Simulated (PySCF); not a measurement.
# C4H11NSi: runs on many settings, part 2 of 2

PySCF 2.14.0. Atoms count from 0. The steps go on from the part before.

### 5 Shielding tensors: HF/pcseg-1

Job settings and geometry (Å):

```
{"job": {"kind": "nmr", "xc": "HF", "basis": "pcseg-1", "pop": false, "scf": {"level_shift": 0.1}}, "charge": 0, "multiplicity": 1}
C      2.687474    -0.217218     0.310016
N      1.536870     0.574501    -0.058349
Si     0.110755    -0.147692    -0.693297
C     -1.052357    -0.936122     0.595775
C     -2.179968     0.026520     0.173426
C     -1.383214     1.027068    -0.683701
H      3.292368    -0.511939    -0.554359
H      2.341176    -1.121024     0.805319
H      3.319681     0.342156     1.001127
H      1.810865     1.465742    -0.445871
H      0.269272    -0.947672    -1.920966
H     -1.317058    -1.985432     0.491974
H     -0.751635    -0.773669     1.628694
H     -2.695705     0.487057     1.015220
H     -2.920757    -0.492809    -0.432862
H     -1.218256     1.966794    -0.162761
H     -1.856511     1.255769    -1.633879
```

Level: GIAO HF/pcseg-1 NMR shielding, non-relativistic, gas phase.

What it wrote:

```text
final grid: 126848 points
cycle   1  E = -501.0947896936  dE =  1.131e+00  |g| = 4.423e-01  |ddm| = 3.808e+00
cycle   2  E = -501.1605838025  dE = -6.579e-02  |g| = 1.352e-01  |ddm| = 5.187e-01
cycle   3  E = -501.1667479033  dE = -6.164e-03  |g| = 4.891e-02  |ddm| = 1.871e-01
cycle   4  E = -501.1675829949  dE = -8.351e-04  |g| = 8.795e-03  |ddm| = 7.240e-02
cycle   5  E = -501.1676217915  dE = -3.880e-05  |g| = 2.936e-03  |ddm| = 2.070e-02
cycle   6  E = -501.1676264908  dE = -4.699e-06  |g| = 7.831e-04  |ddm| = 8.296e-03
cycle   7  E = -501.1676269498  dE = -4.589e-07  |g| = 2.535e-04  |ddm| = 2.841e-03
cycle   8  E = -501.1676270126  dE = -6.283e-08  |g| = 8.816e-05  |ddm| = 1.128e-03
cycle   9  E = -501.1676270196  dE = -7.003e-09  |g| = 2.875e-05  |ddm| = 3.463e-04
cycle  10  E = -501.1676270205  dE = -8.924e-10  |g| = 1.037e-05  |ddm| = 1.161e-04
level shift removed, Fock matrix diagonalised once more
converged SCF energy = -501.1676270205

GIAO shielding tensors (ppm)
atom      isotropic    diamagn.    paramagn.     s11        s22        s33       span
  0 C      172.829     236.220     -63.390    151.827    165.722    200.938     49.111
  1 N      262.784     324.329     -61.546    236.435    261.746    290.169     53.734
  2 Si     389.628     876.061    -486.433    362.312    383.977    422.594     60.282
  3 C      186.162     251.702     -65.540    168.498    187.617    202.371     33.873
  4 C      186.278     248.990     -62.713    175.492    183.808    199.534     24.042
  5 C      188.542     252.518     -63.977    167.908    190.568    207.148     39.241
  6 H       29.764      26.986       2.778     24.242     27.678     37.372     13.130
  7 H       29.904      28.163       1.740     25.130     29.049     35.532     10.403
  8 H       29.438      27.103       2.334     24.057     27.169     37.087     13.030
  9 H       32.478      33.688      -1.210     23.189     30.947     43.298     20.110
 10 H       27.485      30.158      -2.673     23.610     26.312     32.533      8.923
 11 H       31.321      32.221      -0.900     26.726     28.974     38.264     11.537
 12 H       31.034      32.692      -1.658     27.501     29.090     36.511      9.010
 13 H       30.332      31.079      -0.746     25.555     27.755     37.687     12.132
 14 H       30.536      31.693      -1.157     26.095     28.751     36.762     10.667
 15 H       31.112      32.715      -1.603     27.644     28.916     36.777      9.133
 16 H       31.359      32.116      -0.758     26.836     28.735     38.505     11.669
```

Wall time 6 s (1 thread of Arm Neoverse V1, shared host); peak memory 0.83 GiB.

The references, computed at this level on geometries of the same kind, shield at (ppm): ¹H TMS 32.36, ¹³C TMS 203.0, ²⁹Si TMS 376.2, ¹⁵N NH3 271.3. Their shielding less the atom's gives the shift. The references are single molecules in the gas phase, so shifts against H2O, NH3, PH3, H3PO4 or CFCl3 are not on the usual liquid scales and can be off by tens of ppm. Atoms listed in one row are averaged.

```csv
atoms,environment,σ (ppm),δ (ppm)
C0,methyl carbon bonded to N,172.8,30.2
C4,sp3 CH2 in a ring,186.3,16.7
"C3, C5",sp3 CH2 bonded to Si,187.4,15.6
H10,"hydrogen on a silicon bonded to 2 C, N, in a 4-membered ring",27.49,4.87
"H6, H7, H8",hydrogen on a methyl carbon bonded to N,29.70,2.65
H13,hydrogen on an sp3 CH2 in a ring,30.33,2.02
H14,hydrogen on an sp3 CH2 in a ring,30.54,1.82
"H12, H15",hydrogen on an sp3 CH2 bonded to Si,31.07,1.28
"H11, H16",hydrogen on an sp3 CH2 bonded to Si,31.34,1.02
H9,"hydrogen on a nitrogen bonded to C, Si",32.48,-0.12
N1,"nitrogen bonded to C, Si, H",262.8,8.5
Si2,"silicon bonded to 2 C, N, H, in a 4-membered ring",389.6,-13.4
```

Ring of atoms Si2, C3, C4, C5: NICS(0) -0.1, NICS(1) -1.5, NICS(1)zz 3.2 ppm (means of both faces). The ring holds saturated atoms, so no π current runs round it: these values come from its σ bonds, any local π bonds and neighbouring rings, and say nothing of aromaticity.

### 6 Ultraviolet spectrum: CAM-B3LYP/ANO-RCC-VDZP in benzene

The job, as its differences from that of step 5:

```diff
@@ -1,2 +1,2 @@
-{"job": {"kind": "nmr", "xc": "HF", "basis": "pcseg-1", "pop": false, "scf": {"level_shift": 0.1}}, "charge": 0, "multiplicity": 1}
+{"job": {"kind": "uv", "xc": "CAM-B3LYP", "basis": "ANO-RCC-VDZP", "solvent": "benzene", "nstates": 25, "ntriplets": 5, "tda": false}, "charge": 0, "multiplicity": 1}
 C      2.687474    -0.217218     0.310016
```

With the program's defaults for keys left out, this is: TDDFT CAM-B3LYP/ANO-RCC-VDZP, vertical, IEF-PCM benzene (non-equilibrium linear response), core orbitals frozen in the response.

What it wrote:

```text
coarse grid: 13856 points
cycle   1  E = -503.0579122669  dE =  7.363e-01  |g| = 4.730e-01  |ddm| = 5.499e+00
cycle   2  E = -503.0634252669  dE = -5.513e-03  |g| = 4.663e-01  |ddm| = 9.364e-01
cycle   3  E = -503.1139669151  dE = -5.054e-02  |g| = 4.015e-02  |ddm| = 4.826e-01
cycle   4  E = -503.1142480723  dE = -2.812e-04  |g| = 2.326e-02  |ddm| = 5.838e-02
cycle   5  E = -503.1143691239  dE = -1.211e-04  |g| = 4.280e-03  |ddm| = 2.368e-02
cycle   6  E = -503.1143736304  dE = -4.506e-06  |g| = 8.237e-04  |ddm| = 5.555e-03
final grid: 126848 points
cycle   7  E = -503.1153059885  dE = -2.776e-05  |g| = 4.020e-03  |ddm| = 3.300e-02
cycle   8  E = -503.1153064232  dE = -4.347e-07  |g| = 3.948e-03  |ddm| = 7.439e-03
cycle   9  E = -503.1153103128  dE = -3.890e-06  |g| = 2.086e-04  |ddm| = 4.037e-03
cycle  10  E = -503.1153103216  dE = -8.829e-09  |g| = 1.284e-04  |ddm| = 3.490e-04
cycle  11  E = -503.1153103252  dE = -3.580e-09  |g| = 2.992e-05  |ddm| = 1.182e-04
cycle  12  E = -503.1153103254  dE = -2.235e-10  |g| = 9.174e-06  |ddm| = 4.910e-05
converged SCF energy = -503.1153103254

Static polarisability (au): isotropic 81.868, principal 74.157 75.992 95.455

Singlet excitations
state   eV       nm        f      main configurations
  1   5.7977    213.9   0.00135   H->L 0.78
  2   6.3107    196.5   0.00777   H->L+2 0.71, H->L+1 0.15
  3   6.8391    181.3   0.01219   H->L+1 0.55, H->L 0.14, H->L+2 0.11
  4   7.2144    171.9   0.05632   H->L+3 0.71
  5   7.2884    170.1   0.07505   H-1->L+1 0.63, H-1->L 0.09
  6   7.3559    168.6   0.10909   H->L+4 0.48, H-2->L 0.17, H-1->L+1 0.12
  7   7.4977    165.4   0.07969   H-1->L 0.41, H-1->L+2 0.27, H->L+4 0.09
  8   7.5447    164.3   0.02206   H-1->L+2 0.34, H-1->L+1 0.12, H-2->L+1 0.10
  9   7.6708    161.6   0.00392   H-1->L 0.31, H-2->L 0.16, H-2->L+1 0.08
 10   7.8581    157.8   0.04599   H->L+5 0.22, H-2->L+2 0.15, H-2->L 0.12
 11   7.8685    157.6   0.10372   H-2->L+1 0.43, H-2->L+2 0.23
 12   7.9176    156.6   0.00321   H-1->L+3 0.76
 13   8.0258    154.5   0.04395   H-2->L 0.27, H->L+5 0.19, H-2->L+2 0.18
 14   8.3358    148.7   0.00920   H-2->L+3 0.55, H->L+8 0.19
 15   8.4971    145.9   0.05160   H-3->L+1 0.41, H->L+7 0.16, H->L+5 0.11
 16   8.5659    144.7   0.01089   H-3->L+1 0.29, H->L+7 0.20, H->L+5 0.11
 17   8.6897    142.7   0.08244   H->L+6 0.37, H->L+8 0.24, H-2->L+3 0.14
 18   8.7537    141.6   0.00471   H->L+6 0.24, H->L+7 0.19, H->L+8 0.11
 19   8.8482    140.1   0.00126   H-3->L+2 0.29, H-3->L 0.24, H-3->L+1 0.14
 20   8.9499    138.5   0.03453   H-1->L+4 0.29, H-4->L+1 0.17
 21   8.9856    138.0   0.00379   H-4->L+1 0.28, H-1->L+4 0.21, H-1->L+5 0.09
 22   9.1121    136.1   0.00427   H-3->L+2 0.37, H-5->L 0.20, H-3->L 0.13
 23   9.1673    135.2   0.03091   H-2->L+4 0.37, H-4->L+1 0.15
 24   9.2286    134.3   0.01095   H-3->L+3 0.14, H-2->L+5 0.12, H-4->L+2 0.11
 25   9.2788    133.6   0.12037   H->L+9 0.46

Triplet excitations (Tamm-Dancoff, eV): 5.5901 6.1128 6.6466 6.7485 6.9951
```

Run time: 42 s. Hardware: 1 thread of Arm Neoverse V1, shared host; peak memory 0.86 GiB.

The orbitals next to the gap, with their largest atomic shares:

```csv
orbital,eV,atoms
HOMO−3,-10.27,"C4 22 %, H14 13 %, C3 13 %"
HOMO−2,-9.18,"Si2 20 %, C3 20 %, C4 14 %"
HOMO−1,-8.90,"C5 32 %, Si2 26 %, C3 18 %"
HOMO,-7.85,"N1 49 %, Si2 13 %, C0 9 %"
LUMO,1.12,"H8 19 %, H6 15 %, H9 13 %"
LUMO+1,1.41,"H14 17 %, H16 16 %, H13 16 %"
LUMO+2,1.63,"H9 19 %, Si2 15 %, H11 15 %"
```

With each of the 25 states as a Gaussian band of 0.4 eV half-width at 1/e, the curve within the window shown has maxima at 166 nm (ε 15,000), 136 nm (ε 8,700) L/(mol cm). Beyond the last state computed it falls off for lack of states. The curve at chosen wavelengths:

nm, ε (L/mol/cm) and a bar:
```
      129       3627 #######
      133       7789 ################
      138       8580 ##################
      142       8034 ################
      146       7122 ###############
      151       7530 ###############
      155       9991 ####################
      160      13024 ###########################
      164      14650 ##############################
      168      14491 ##############################
      173      10696 ######################
      177       6542 #############
      181       3360 #######
      186       1339 ###
      190        730 #
      194        500 #
      199        368 #
      203        283 #
      207        207 
      212        132 
      216         91 
      221         56 
      225         37 
      229         23 
      234         11 
      238          6
```

Ground-state properties from the same run:

```csv
property,computed
dipole moment (D),1.29
polarisability (Å³),12.13
HOMO–LUMO gap (eV),8.98
−ε(HOMO) (eV),7.85
```

### 7 Outcome

The summary covers parts 1 to 2.

| quantity | value |
| --- | --- |
| largest coupling of the table (PBE0/pcSseg-0) | ¹J(Si,H) Si2–H10, -266.2 Hz |
| ¹³C shifts against TMS (HF/pcseg-1, means over atoms taken as alike) | 30.2, 16.7, 15.6 ppm |
| ¹H shifts against TMS (HF/pcseg-1, means over atoms taken as alike) | 4.87, 2.65, 2.02, 1.82, 1.28, 1.02, -0.12 ppm |
| ¹⁵N shifts against NH3 (HF/pcseg-1) | 8.5 ppm |
| ²⁹Si shifts against TMS (HF/pcseg-1) | -13.4 ppm |
| lowest singlet (CAM-B3LYP/ANO-RCC-VDZP) | 5.80 eV (214 nm), f = 0.001 |
| brightest single state of those computed | state 25, 9.28 eV, f = 0.120 |
| lowest triplet | 5.59 eV |
| property runs in this session | 5, of which 1 failed and 1 gave unsound results |

Single values in the summary come from the first sound run of each kind (PBE0/pcSseg-0; CAM-B3LYP/ANO-RCC-VDZP; HF/pcseg-1), which need not be the best level. Of the pairs tabulated at PBE0/pcSseg-0, Si2–H10 couples most strongly (-266.2 Hz; Fermi contact -267.2 Hz). Couplings across rotatable bonds belong to this one conformer; where others are populated, the observed values are averages. At HF/pcseg-1: The widest tensor belongs to Si2: span 60 ppm, with a paramagnetic part of -486 ppm. The lowest triplet lies 0.21 eV below the lowest singlet (triplets in Tamm-Dancoff, singlets in full TDDFT). The basis of CAM-B3LYP/ANO-RCC-VDZP has no diffuse functions, so Rydberg states are missing and the high states are unreliable. Couplings from bases without tight functions are rough.
